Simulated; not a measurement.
# Cu8HO: the cost of one run

Computed with an electronic-structure code (DFT PBE+D3(BJ), scalar-relativistic, plane waves, PAW, unless a step's input says otherwise).

2 further runs of the same task are left out: 2 set aside as unsound or not needed.

**1. The starting structure**

Symmetry: P4mm, No. 99, tetragonal system. The conventional cell has a = 2.520 Å, b = 2.520 Å, c = 21.345 Å, α = 90.00°, β = 90.00°, γ = 90.00°. Around Cu (site symmetry 4mm) lie 8 Cu at 2.52 Å. Cu (site symmetry 4mm) is surrounded by 12 Cu at 2.52 to 2.55 Å. Around Cu (site symmetry 4mm) lie 12 Cu at 2.51 to 2.55 Å. Cu (site symmetry 4mm) is surrounded by 8 Cu at 2.51 to 2.52 Å.

As a file:

```cif
data_structure
_symmetry_space_group_name_H-M 'P4mm'
_symmetry_Int_Tables_number 99
_cell_length_a 2.5197
_cell_length_b 2.5197
_cell_length_c 21.3451
_cell_angle_alpha 90.000
_cell_angle_beta 90.000
_cell_angle_gamma 90.000
_cell_volume 135.52
loop_
_atom_site_label
_atom_site_type_symbol
_atom_site_symmetry_multiplicity
_atom_site_Wyckoff_symbol
_atom_site_fract_x
_atom_site_fract_y
_atom_site_fract_z
_atom_site_occupancy
Cu1 Cu 1 b 0.50000 0.50000 0.62521 1
Cu2 Cu 1 a 0.00000 0.00000 0.54174 1
Cu3 Cu 1 b 0.50000 0.50000 0.45650 1
Cu4 Cu 1 a 0.00000 0.00000 0.37369 1
```

Miller indices refer to the conventional cell of the relaxed bulk, Fm-3m (No. 225): a = 3.563 Å, b = 3.563 Å, c = 3.563 Å, α = 90.00°, β = 90.00°, γ = 90.00°.

This (100) slab, 5.3 Å thick as cut, with 16 Å of vacuum, in a 2×2 surface cell; its outer planes are Cu (top) and Cu (bottom), was relaxed beforehand with its lower half held: -106004.4347 eV, work function 4.52 eV.

**2. H2O2, tilted, over a bridge (Cu-Cu) site**

Input file input.yaml:

```yaml
crystal:
  lattice:
    - [5.0393684365, 0.0, 0.0]
    - [0.0, 5.0393684365, 0.0]
    - [0.0, 0.0, 24.7735573915]
  atoms:
    - { symbol: Cu, position: [0.25, 0.25, 0.3229249588] }
    - { symbol: Cu, position: [0.25, 0.75, 0.3229249588] }
    - { symbol: Cu, position: [0.75, 0.25, 0.3229249588] }
    - { symbol: Cu, position: [0.75, 0.75, 0.3229249588] }
    - { symbol: Cu, position: [0.5, 0.5, 0.3948438104] }
    - { symbol: Cu, position: [0.5, 0.0, 0.3948438104] }
    - { symbol: Cu, position: [0.0, 0.5, 0.3948438104] }
    - { symbol: Cu, position: [0.0, 0.0, 0.3948438104] }
    - { symbol: Cu, position: [0.75, 0.75, 0.4682837619] }
    - { symbol: Cu, position: [0.75, 0.25, 0.4682837619] }
    - { symbol: Cu, position: [0.25, 0.75, 0.4682837619] }
    - { symbol: Cu, position: [0.25, 0.25, 0.4682837619] }
    - { symbol: Cu, position: [0.0, 0.0, 0.5396296997] }
    - { symbol: Cu, position: [0.0, 0.5, 0.5396296997] }
    - { symbol: Cu, position: [0.5, 0.0, 0.5396296997] }
    - { symbol: Cu, position: [0.5, 0.5, 0.5396296997] }
    - { symbol: O, position: [-0.295789473, 0.4435750042, 0.636878551] }
    - { symbol: O, position: [-0.1810725315, 0.2101382494, 0.6317238613] }
    - { symbol: H, position: [-0.2861371382, 0.4836871284, 0.6760049463] }
    - { symbol: H, position: [0.0, 0.25, 0.6183426584] }
basis:
  ecutwfc: 420
kpoints:
  mp_grid: { grid: [4, 4, 1] }
hamiltonian:
  xc: pbe
  dispersion: d3bj
scf:
  occupations: { method: gaussian, width: 0.1 }
output:
  forces: true
  eigenvalues: true
  write_density: true
  write_potential: true
  elf: true
  volumetric_format: npy
relax:
  adjacent_minimum: "off"
  f_tol: 0.04
  max_steps: 100
  constraints: [{ sites: [0, 1, 2, 3, 4, 5, 6, 7] }]
efield:
  axis: 3
  dipole_correction: true
  ramp_width: 0.04
```

Launch:

```sh
$ dft run input.yaml --threads 8 --pin off --max-ram 20480MiB --backend cpu --events-out ev --progress --plain --runs-dir out
```

What time and memory should one allow on 8 threads of Intel Xeon 6975P-C (Granite Rapids), shared host?

About 2.6 min, with a peak of 4 GiB.
